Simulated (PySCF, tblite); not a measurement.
# CH₃As: diradical character, part 2 of 3

tblite 0.8.0 and PySCF 2.14.0. Atoms count from 0. Earlier steps stand in the parts before.

## Step 9: Diradical character: TPSSh/def2-TZVP, geometry of multiplicity 3

Job settings and geometry (Å):

```
{"job": {"kind": "bs", "xc": "TPSSh", "basis": "def2-TZVP", "rks": true, "grid": 2}, "charge": 0, "high_spin_multiplicity": 3}
As     1.804074    -0.030335     0.038177
C     -0.158304     0.003866    -0.010729
H     -0.534236    -0.648882    -0.814230
H     -0.520309     1.027636    -0.194697
H     -0.573980    -0.346679     0.947008
```

Level: TPSSh/def2-TZVP high-spin, broken-symmetry and restricted single points, gas phase.

Output:

```text
high-spin state, multiplicity 3
final grid: 40400 points
cycle   1  E = -2275.7047358546  dE = -1.442e-02  |g| = 1.528e-01  |ddm| = 2.207e-01
cycle   2  E = -2275.7037910526  dE =  9.448e-04  |g| = 1.555e-01  |ddm| = 1.269e-01
cycle   3  E = -2275.7078141114  dE = -4.023e-03  |g| = 1.843e-02  |ddm| = 7.456e-02
cycle   4  E = -2275.7080121274  dE = -1.980e-04  |g| = 3.158e-03  |ddm| = 1.646e-02
cycle   5  E = -2275.7080162062  dE = -4.079e-06  |g| = 1.027e-03  |ddm| = 3.589e-03
cycle   6  E = -2275.7080169002  dE = -6.939e-07  |g| = 1.982e-04  |ddm| = 1.431e-03
cycle   7  E = -2275.7080169346  dE = -3.438e-08  |g| = 4.648e-05  |ddm| = 2.640e-04
cycle   8  E = -2275.7080169382  dE = -3.588e-09  |g| = 1.766e-05  |ddm| = 1.250e-04
converged SCF energy = -2275.7080169382

broken-symmetry state, M_S = 0, start: spins of the second site flipped
final grid: 40400 points
cycle   1  E = -2275.6953817978  dE = -4.140e-03  |g| = 1.155e-02  |ddm| = 8.813e-02
cycle   2  E = -2275.6955096197  dE = -1.278e-04  |g| = 4.664e-03  |ddm| = 1.599e-02
cycle   3  E = -2275.6955154995  dE = -5.880e-06  |g| = 3.891e-03  |ddm| = 5.073e-03
cycle   4  E = -2275.6955184036  dE = -2.904e-06  |g| = 3.108e-04  |ddm| = 2.072e-03
cycle   5  E = -2275.6955184508  dE = -4.720e-08  |g| = 1.975e-04  |ddm| = 5.143e-04
cycle   6  E = -2275.6955184726  dE = -2.173e-08  |g| = 7.563e-05  |ddm| = 1.992e-04
cycle   7  E = -2275.6955184760  dE = -3.400e-09  |g| = 1.578e-05  |ddm| = 6.925e-05
converged SCF energy = -2275.6955184760

<S^2> high spin = 2.0061, broken symmetry = 1.0091
E(HS) - E(BS) = -2743.10 cm-1
J_noodleman = 2743.10 cm-1
J_unprojected = 1371.55 cm-1
J_yamaguchi = 2751.56 cm-1

restricted closed-shell singlet
final grid: 40400 points
cycle   1  E = -2275.6569832739  dE = -3.837e-03  |g| = 1.697e-02  |ddm| = 2.137e-01
cycle   2  E = -2275.6570327955  dE = -4.952e-05  |g| = 1.419e-02  |ddm| = 3.408e-02
cycle   3  E = -2275.6570570530  dE = -2.426e-05  |g| = 3.302e-03  |ddm| = 1.155e-02
cycle   4  E = -2275.6570578780  dE = -8.250e-07  |g| = 3.609e-04  |ddm| = 1.831e-03
cycle   5  E = -2275.6570579136  dE = -3.554e-08  |g| = 1.794e-04  |ddm| = 7.462e-04
cycle   6  E = -2275.6570579231  dE = -9.514e-09  |g| = 7.036e-05  |ddm| = 2.061e-04
converged SCF energy = -2275.6570579231
```

Run time: 9.3 s. Hardware: 1 thread of Arm Neoverse V2, shared host; peak memory 0.39 GiB.

From this job:

| quantity | value |
| --- | --- |
| J (Yamaguchi) | 2752 cm⁻¹ |
| low less high spin, projected | 15.8 kcal/mol |
| closed shell less high spin (no spin gap: the broken-symmetry state lies far lower) | 32.0 kcal/mol |

## Step 10: Diradical character: CASSCF and SC-NEVPT2/def2-TZVP (2,2), geometry of multiplicity 3

Job settings and geometry (Å):

```
{"job": {"kind": "cas", "basis": "def2-TZVP", "active": "magnetic", "max": 4, "thr": 0.05}, "charge": 0, "high_spin_multiplicity": 3}
As     1.804074    -0.030335     0.038177
C     -0.158304     0.003866    -0.010729
H     -0.534236    -0.648882    -0.814230
H     -0.520309     1.027636    -0.194697
H     -0.573980    -0.346679     0.947008
```

With the program's defaults for keys left out, this is: CASSCF and SC-NEVPT2/def2-TZVP spin states, gas phase.

Output:

```text
start orbitals: natural orbitals of the high-spin HF determinant (converged)
active space: 2 electrons in 2 orbitals, 20 closed; orbitals optimised for multiplicities 3 1
macro   0  E = -2273.7865889692  dE =  0.000e+00  |g| = 8.105e-02
macro   1  E = -2273.7878211539  dE = -1.232e-03  |g| = 1.872e-02
macro   2  E = -2273.7878933896  dE = -7.224e-05  |g| = 5.524e-03
macro   3  E = -2273.7878953059  dE = -1.916e-06  |g| = 3.245e-03
macro   4  E = -2273.7878958304  dE = -5.245e-07  |g| = 4.498e-04
macro   5  E = -2273.7878959112  dE = -8.076e-08  |g| = 2.804e-04
CASSCF converged, mean energy = -2273.7878959112
2S+1 = 3  root 0  E(CAS) = -2273.80815808  E(NEVPT2) = -2274.20781750  occupations 1.000 1.000
2S+1 = 1  root 0  E(CAS) = -2273.76763374  E(NEVPT2) = -2274.17376914  occupations 1.000 1.000
2S+1 = 1  root 1  E(CAS) = -2273.76117871  E(NEVPT2) = -2274.17157595  occupations 1.001 0.999
2S+1 = 1  root 2  E(CAS) = -2273.72065436  E(NEVPT2) = -2274.12903680  occupations 1.001 0.999
D(spin-spin) = 0.2443 cm-1, E/D = 0.000
D(spin-orbit) = 86.0589 cm-1, D(total) = 86.3031 cm-1, E/D = 0.000
```

Run time: 2.6 s. Hardware: 1 thread of Arm Neoverse V2, shared host; peak memory 0.39 GiB.

From this job:

| quantity | value |
| --- | --- |
| J (CASSCF) | 4447 cm⁻¹ |
| J (NEVPT2) | 3736 cm⁻¹ |
| low less high spin (NEVPT2) | 21.4 kcal/mol |
| diradical index y0 | 1.00 |
| zero-field D | 86.303 cm⁻¹ |

## Step 11: Diradical character: TPSSh/def2-TZVP in dichloromethane, geometry of multiplicity 3

Job settings and geometry (Å):

```
{"job": {"kind": "bs", "xc": "TPSSh", "basis": "def2-TZVP", "rks": true, "grid": 2, "solvent": "dichloromethane"}, "charge": 0, "high_spin_multiplicity": 3}
As     1.804074    -0.030335     0.038177
C     -0.158304     0.003866    -0.010729
H     -0.534236    -0.648882    -0.814230
H     -0.520309     1.027636    -0.194697
H     -0.573980    -0.346679     0.947008
```

With the program's defaults for keys left out, this is: TPSSh/def2-TZVP high-spin, broken-symmetry and restricted single points, IEF-PCM dichloromethane.

Output:

```text
high-spin state, multiplicity 3
coarse grid: 19928 points
cycle   1  E = -2275.6709964488  dE = -8.172e-01  |g| = 3.864e-01  |ddm| = 1.399e+00
cycle   2  E = -2275.6401141585  dE =  3.088e-02  |g| = 4.588e-01  |ddm| = 4.510e-01
cycle   3  E = -2275.7077357292  dE = -6.762e-02  |g| = 4.945e-02  |ddm| = 2.790e-01
cycle   4  E = -2275.7090789560  dE = -1.343e-03  |g| = 1.608e-02  |ddm| = 5.017e-02
cycle   5  E = -2275.7091883102  dE = -1.094e-04  |g| = 3.360e-03  |ddm| = 1.246e-02
cycle   6  E = -2275.7091936835  dE = -5.373e-06  |g| = 4.841e-04  |ddm| = 4.813e-03
final grid: 40400 points
cycle   7  E = -2275.7091870915  dE = -1.783e-07  |g| = 4.481e-04  |ddm| = 1.318e-03
cycle   8  E = -2275.7091871043  dE = -1.283e-08  |g| = 5.366e-04  |ddm| = 6.998e-04
cycle   9  E = -2275.7091871665  dE = -6.217e-08  |g| = 5.112e-05  |ddm| = 3.020e-04
cycle  10  E = -2275.7091871685  dE = -1.985e-09  |g| = 3.669e-05  |ddm| = 8.114e-05
converged SCF energy = -2275.7091871685

broken-symmetry state, M_S = 0, start: spins of the second site flipped
final grid: 40400 points
cycle   1  E = -2275.6966020996  dE = -4.136e-03  |g| = 1.153e-02  |ddm| = 8.770e-02
cycle   2  E = -2275.6967292900  dE = -1.272e-04  |g| = 4.682e-03  |ddm| = 1.584e-02
cycle   3  E = -2275.6967350006  dE = -5.711e-06  |g| = 3.943e-03  |ddm| = 5.201e-03
cycle   4  E = -2275.6967381891  dE = -3.188e-06  |g| = 3.463e-04  |ddm| = 2.141e-03
cycle   5  E = -2275.6967382381  dE = -4.909e-08  |g| = 2.448e-04  |ddm| = 5.636e-04
cycle   6  E = -2275.6967382692  dE = -3.102e-08  |g| = 5.094e-05  |ddm| = 1.884e-04
cycle   7  E = -2275.6967382712  dE = -2.051e-09  |g| = 9.797e-06  |ddm| = 7.431e-05
converged SCF energy = -2275.6967382712

<S^2> high spin = 2.0061, broken symmetry = 1.0091
E(HS) - E(BS) = -2732.22 cm-1
J_noodleman = 2732.22 cm-1
J_unprojected = 1366.11 cm-1
J_yamaguchi = 2740.59 cm-1

restricted closed-shell singlet
final grid: 40400 points
cycle   1  E = -2275.6637818526  dE = -3.513e-03  |g| = 1.947e-02  |ddm| = 2.265e-01
cycle   2  E = -2275.6638379340  dE = -5.608e-05  |g| = 1.979e-02  |ddm| = 4.420e-02
cycle   3  E = -2275.6638859356  dE = -4.800e-05  |g| = 2.602e-03  |ddm| = 1.510e-02
cycle   4  E = -2275.6638865822  dE = -6.466e-07  |g| = 6.761e-04  |ddm| = 3.601e-03
cycle   5  E = -2275.6638866952  dE = -1.130e-07  |g| = 3.382e-04  |ddm| = 9.810e-04
cycle   6  E = -2275.6638867236  dE = -2.837e-08  |g| = 8.667e-05  |ddm| = 3.523e-04
cycle   7  E = -2275.6638867262  dE = -2.673e-09  |g| = 1.625e-05  |ddm| = 1.593e-04
converged SCF energy = -2275.6638867262
```

It took 9.7 s on 1 thread of Arm Neoverse V2, shared host; peak memory 0.41 GiB.

Key values:

| quantity | value |
| --- | --- |
| J (Yamaguchi) | 2741 cm⁻¹ |
| low less high spin, projected | 15.7 kcal/mol |
| closed shell less high spin (no spin gap: the broken-symmetry state lies far lower) | 28.4 kcal/mol |

## Step 12: Diradical character: CASSCF and SC-NEVPT2/def2-TZVP (2,2), geometry of multiplicity 1

Job settings and geometry (Å):

```
{"job": {"kind": "cas", "basis": "def2-TZVP", "active": "magnetic"}, "charge": 0, "high_spin_multiplicity": 3}
As     1.801725    -0.030343     0.037998
C     -0.157847     0.003876    -0.010737
H     -0.533731    -0.648901    -0.814504
H     -0.519738     1.027838    -0.194662
H     -0.573164    -0.346864     0.947434
```

With the program's defaults for keys left out, this is: CASSCF and SC-NEVPT2/def2-TZVP spin states, gas phase.

Output:

```text
start orbitals: natural orbitals of the high-spin HF determinant (converged)
active space: 2 electrons in 2 orbitals, 20 closed; orbitals optimised for multiplicities 3 1
macro   0  E = -2273.7865589495  dE =  0.000e+00  |g| = 8.105e-02
macro   1  E = -2273.7877910593  dE = -1.232e-03  |g| = 1.871e-02
macro   2  E = -2273.7878633038  dE = -7.224e-05  |g| = 5.521e-03
macro   3  E = -2273.7878652252  dE = -1.921e-06  |g| = 3.244e-03
macro   4  E = -2273.7878657533  dE = -5.280e-07  |g| = 4.528e-04
macro   5  E = -2273.7878658356  dE = -8.236e-08  |g| = 2.834e-04
CASSCF converged, mean energy = -2273.7878658356
2S+1 = 3  root 0  E(CAS) = -2273.80812302  E(NEVPT2) = -2274.20781404  occupations 1.000 1.000
2S+1 = 1  root 0  E(CAS) = -2273.76760865  E(NEVPT2) = -2274.17377594  occupations 1.000 1.000
2S+1 = 1  root 1  E(CAS) = -2273.76115547  E(NEVPT2) = -2274.17158404  occupations 1.000 1.000
2S+1 = 1  root 2  E(CAS) = -2273.72064110  E(NEVPT2) = -2274.12905810  occupations 1.000 1.000
D(spin-spin) = 0.2442 cm-1, E/D = 0.000
D(spin-orbit) = 86.0591 cm-1, D(total) = 86.3033 cm-1, E/D = 0.000
```

Wall time 2.7 s (1 thread of Arm Neoverse V2, shared host); peak memory 0.42 GiB.

Key values:

| quantity | value |
| --- | --- |
| J (CASSCF) | 4446 cm⁻¹ |
| J (NEVPT2) | 3735 cm⁻¹ |
| low less high spin (NEVPT2) | 21.4 kcal/mol |
| diradical index y0 | 1.00 |
| zero-field D | 86.303 cm⁻¹ |

## Step 13: Diradical character: CASSCF and SC-NEVPT2/def2-TZVP (4,4), geometry of multiplicity 1

Job settings and geometry (Å):

```
{"job": {"kind": "cas", "basis": "def2-TZVP", "active": "natural", "max": 4, "thr": 0.006, "orbitals": "low"}, "charge": 0, "high_spin_multiplicity": 3}
As     1.801725    -0.030343     0.037998
C     -0.157847     0.003876    -0.010737
H     -0.533731    -0.648901    -0.814504
H     -0.519738     1.027838    -0.194662
H     -0.573164    -0.346864     0.947434
```

Level: CASSCF and SC-NEVPT2/def2-TZVP spin states, gas phase.

Output:

```text
start orbitals: natural orbitals of the high-spin HF determinant (converged)
active space: 4 electrons in 4 orbitals, 19 closed; orbitals optimised for multiplicities 1
macro   0  E = -2273.7661963303  dE =  0.000e+00  |g| = 1.526e-01
macro   1  E = -2273.7707677741  dE = -4.571e-03  |g| = 2.792e-02
macro   2  E = -2273.7716168004  dE = -8.490e-04  |g| = 1.749e-02
macro   3  E = -2273.7735463554  dE = -1.930e-03  |g| = 8.981e-02
macro   4  E = -2273.7748797794  dE = -1.333e-03  |g| = 8.427e-02
macro   5  E = -2273.7767173805  dE = -1.838e-03  |g| = 2.347e-02
macro   6  E = -2273.7777326027  dE = -1.015e-03  |g| = 2.837e-02
macro   7  E = -2273.7791114345  dE = -1.379e-03  |g| = 6.036e-02
macro   8  E = -2273.7799699536  dE = -8.585e-04  |g| = 9.659e-02
macro   9  E = -2273.7834644726  dE = -3.495e-03  |g| = 3.099e-02
macro  10  E = -2273.7837609744  dE = -2.965e-04  |g| = 1.220e-02
macro  11  E = -2273.7838349263  dE = -7.395e-05  |g| = 7.138e-03
macro  12  E = -2273.7838825698  dE = -4.764e-05  |g| = 5.445e-03
macro  13  E = -2273.7838883827  dE = -5.813e-06  |g| = 3.243e-03
macro  14  E = -2273.7838894313  dE = -1.049e-06  |g| = 1.334e-03
macro  15  E = -2273.7838895277  dE = -9.640e-08  |g| = 3.964e-04
macro  16  E = -2273.7838895452  dE = -1.754e-08  |g| = 1.326e-04
CASSCF converged, mean energy = -2273.7838895452
2S+1 = 3  root 0  E(CAS) = -2273.82200329  E(NEVPT2) = -2274.20455566  occupations 1.971 1.000 1.000 0.029
2S+1 = 3  root 1  E(CAS) = -2273.58323577  E(NEVPT2) = -2274.02928208  occupations 1.985 1.005 1.000 0.010
2S+1 = 1  root 0  E(CAS) = -2273.78388955  E(NEVPT2) = -2274.17245193  occupations 1.974 1.000 1.000 0.026
2S+1 = 1  root 1  E(CAS) = -2273.77167950  E(NEVPT2) = -2274.16820976  occupations 1.974 1.000 1.000 0.026
2S+1 = 1  root 2  E(CAS) = -2273.73534933  E(NEVPT2) = -2274.12757470  occupations 1.973 1.001 1.000 0.027
D(spin-spin) = 0.2413 cm-1, E/D = 0.000
D(spin-orbit) = 88.6922 cm-1, D(total) = 88.9335 cm-1, E/D = 0.027
```

Run time: 2.3 s. Hardware: 1 thread of Arm Neoverse V2, shared host; peak memory 0.42 GiB.

J and the spin gap of this run are not to be taken as properties: the orbitals were optimised for multiplicity 1 alone, so the other state lies too high.

## Step 14: Diradical character: HF/def2-TZVP, geometry of multiplicity 1

Job settings and geometry (Å):

```
{"job": {"kind": "bs", "xc": "HF", "basis": "def2-TZVP", "rks": true, "grid": 1}, "charge": 0, "high_spin_multiplicity": 3}
As     1.801725    -0.030343     0.037998
C     -0.157847     0.003876    -0.010737
H     -0.533731    -0.648901    -0.814504
H     -0.519738     1.027838    -0.194662
H     -0.573164    -0.346864     0.947434
```

Level: HF/def2-TZVP high-spin, broken-symmetry and restricted single points, gas phase.

Output:

```text
high-spin state, multiplicity 3
final grid: 40400 points
cycle   1  E = -2273.7815881147  dE = -8.840e-01  |g| = 1.925e-01  |ddm| = 1.331e+00
cycle   2  E = -2273.8098533847  dE = -2.827e-02  |g| = 9.231e-02  |ddm| = 2.285e-01
cycle   3  E = -2273.8139362709  dE = -4.083e-03  |g| = 3.218e-02  |ddm| = 8.496e-02
cycle   4  E = -2273.8151632390  dE = -1.227e-03  |g| = 8.231e-03  |ddm| = 5.896e-02
cycle   5  E = -2273.8152832063  dE = -1.200e-04  |g| = 2.585e-03  |ddm| = 2.179e-02
cycle   6  E = -2273.8152933966  dE = -1.019e-05  |g| = 1.156e-03  |ddm| = 5.988e-03
cycle   7  E = -2273.8152947806  dE = -1.384e-06  |g| = 3.021e-04  |ddm| = 1.907e-03
cycle   8  E = -2273.8152949686  dE = -1.880e-07  |g| = 1.426e-04  |ddm| = 6.939e-04
cycle   9  E = -2273.8152950200  dE = -5.136e-08  |g| = 6.740e-05  |ddm| = 3.968e-04
cycle  10  E = -2273.8152950342  dE = -1.419e-08  |g| = 2.747e-05  |ddm| = 2.389e-04
cycle  11  E = -2273.8152950369  dE = -2.728e-09  |g| = 1.065e-05  |ddm| = 1.165e-04
converged SCF energy = -2273.8152950369

broken-symmetry state, M_S = 0, start: spins of the second site flipped
final grid: 19928 points
cycle   1  E = -2273.7973687631  dE = -1.081e-02  |g| = 3.862e-02  |ddm| = 1.022e-01
cycle   2  E = -2273.7989374185  dE = -1.569e-03  |g| = 1.549e-02  |ddm| = 3.747e-02
cycle   3  E = -2273.7992547589  dE = -3.173e-04  |g| = 2.988e-03  |ddm| = 2.595e-02
cycle   4  E = -2273.7992592208  dE = -4.462e-06  |g| = 9.991e-04  |ddm| = 2.588e-03
cycle   5  E = -2273.7992608950  dE = -1.674e-06  |g| = 2.317e-04  |ddm| = 2.483e-03
cycle   6  E = -2273.7992610054  dE = -1.104e-07  |g| = 7.956e-05  |ddm| = 5.709e-04
cycle   7  E = -2273.7992610183  dE = -1.289e-08  |g| = 3.227e-05  |ddm| = 2.092e-04
cycle   8  E = -2273.7992610206  dE = -2.336e-09  |g| = 1.176e-05  |ddm| = 1.011e-04
converged SCF energy = -2273.7992610206

<S^2> high spin = 2.0211, broken symmetry = 1.0310
E(HS) - E(BS) = -3519.06 cm-1
J_noodleman = 3519.06 cm-1
J_unprojected = 1759.53 cm-1
J_yamaguchi = 3554.27 cm-1

restricted closed-shell singlet
final grid: 19928 points
cycle   1  E = -2273.7457121202  dE = -3.932e-03  |g| = 1.979e-02  |ddm| = 1.725e-01
cycle   2  E = -2273.7459252614  dE = -2.131e-04  |g| = 6.718e-03  |ddm| = 3.922e-02
cycle   3  E = -2273.7459495792  dE = -2.432e-05  |g| = 3.385e-03  |ddm| = 1.373e-02
cycle   4  E = -2273.7459523471  dE = -2.768e-06  |g| = 5.062e-04  |ddm| = 4.202e-03
cycle   5  E = -2273.7459525791  dE = -2.320e-07  |g| = 9.099e-05  |ddm| = 1.357e-03
cycle   6  E = -2273.7459525860  dE = -6.855e-09  |g| = 2.752e-05  |ddm| = 2.367e-04
converged SCF energy = -2273.7459525860
```

Run time: 1.1 s. Hardware: 1 thread of Arm Neoverse V2, shared host; peak memory 0.42 GiB.

Key values:

| quantity | value |
| --- | --- |
| J (Yamaguchi) | 3554 cm⁻¹ |
| low less high spin, projected | 20.5 kcal/mol |
| closed shell less high spin (no spin gap: the broken-symmetry state lies far lower) | 43.5 kcal/mol |

(Part 2 of 3 ends here.)
